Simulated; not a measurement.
# BeS7: from a guess to a relaxed structure, part 4 of 4

Where does this trial cell of BeS7 go when cell and atoms are let free?

DFT PBE, scalar-relativistic, plane waves, PAW. Earlier steps stand in the parts before.

## Step 5: A further run, with the input changed

The input, input.yaml:

```yaml
crystal:
  lattice:
    - [5.7535637825, 0.0, 0.0]
    - [0.0, 5.7535637825, 0.0]
    - [0.0, 0.0, 10.9225777984]
  atoms:
    - { symbol: Be, position: [0.0, 0.0, 0.5] }
    - { symbol: S, position: [0.1910073964, 0.1910073964, 0.0] }
    - { symbol: S, position: [0.8089926036, 0.8089926036, 0.0] }
    - { symbol: S, position: [0.8089926036, 0.1910073964, 0.0] }
    - { symbol: S, position: [0.1910073964, 0.8089926036, 0.0] }
    - { symbol: S, position: [0.0, 0.0, 0.671179063] }
    - { symbol: S, position: [0.0, 0.0, 0.328820937] }
    - { symbol: S, position: [0.5, 0.5, 0.0] }
basis:
  ecutwfc: 420
kpoints:
  mp_grid: { grid: [8, 8, 4] }
hamiltonian:
  xc: pbe
  hubbard: { sites: [{ species: S, l: p, u_eff: 40.0 }] }
scf:
  occupations: { method: gaussian, width: 0.1 }
  max_iter: 50
output:
  forces: true
  eigenvalues: true
  stress: true
```

Command:

```sh
$ dft run input.yaml --threads 1 --pin off --max-ram 2560MiB --backend cpu --events-out ev --progress --plain --runs-dir out
```

The program printed (excerpt; [...] marks lines left out):

```text
Warning: RAYON_NUM_THREADS=1 ignored (pool sized by the plan → 1); use --threads N
Be: projections on atomic orbitals take those of the free atom [He] 2s2, of charge +0.00 (hamiltonian.pseudopotentials.projection_atoms); the dataset's partial waves leave at most 1.1e-9 of an orbital's norm unspanned inside its sphere
[...]
  atom   5  S      6.66915568    -6.66915568     0.00000000
  atom   6  S      0.00000000     0.00000000    -0.44763261
  atom   7  S      0.00000000     0.00000000     0.44763261
  atom   8  S      0.00000000     0.00000000     0.00000000
[...]
--- Stress (GPa, compression-positive) ---
       34.164978       0.000000       0.000000
        0.000000      34.164978       0.000000
        0.000000       0.000000      -9.963766
  P = ⅓ Tr σ = 19.4554 GPa (194.554 kbar)
--- Band table (eV; the first three rows and the last of 45) ---
[...]
Occupation matrices written to <dir>
```

Wall time 56 s (1 thread of AMD EPYC 7B13 (Zen 3), shared host); peak memory 0.94 GiB.

## Step 6: Checking the result

This run ends as converged. It gives a pressure of 19 GPa and a largest force of 9.4 eV/Å, far from the sound run.

The suspect setting: hamiltonian.hubbard.sites is [{species: S, l: p, u_eff: 40.0}]. The U is far outside the few eV that correlated shells need; it reshapes the shell's occupations.

To undo it: delete hamiltonian.hubbard.sites.

```csv
run,ending,energy change,pressure (GPa),gap (eV),force (eV/Å),cycles,time
step 4,converged,0,0.0,0.00,0.00,-,3.1 min
altered,converged,+9.11 eV/atom (U changed: no physical gain or loss),19.5,2.41,9.43,14,56 s
```

Changing the Hubbard U moves the energy by +9.11 eV/atom, and the pressure goes from 0.0 to 19.5 GPa, a gap of 2.41 eV opens on the mesh and the largest force goes from 0.00 to 9.43 eV/Å. The U term adds an energy of its own, so the shift says nothing about which run is better. U shifts the shell's levels, filled ones down and empty ones up, which widens the gap here.

## Step 7: What came out

This closing draws on all 4 parts. Changes of volume or cell count from the first structure of part 1.

```
                              quantity                                                                       value
symmetry at the end (tolerance 0.05 Å)                                                space group P4/mmm (No. 123)
                     conventional cell  a = 5.754 Å, b = 5.754 Å, c = 10.923 Å, α = 90.00°, β = 90.00°, γ = 90.00°
                                volume                                                               45.20 Å³/atom
              energy over the elements                                                               +0.75 eV/atom
                       gap on the mesh                                                                none (metal)
```

**Reading.** The space group P4/mmm (No. 123) is kept, and the volume per atom grows by 93.4 % from the first guess. With a positive formation energy it can't be a ground state. No finished test with a distortion of lower symmetry is shown, so the end may be a saddle point. The final runs have no spin polarisation, so no magnetic state was tried and one may lie lower. Layers here are held mostly by dispersion, which this level lacks, so their spacing and the stiffness across them are unreliable there. Where forces pass 15 eV/Å atoms stand far too close, the PAW spheres overlap strongly and those numbers are rough.
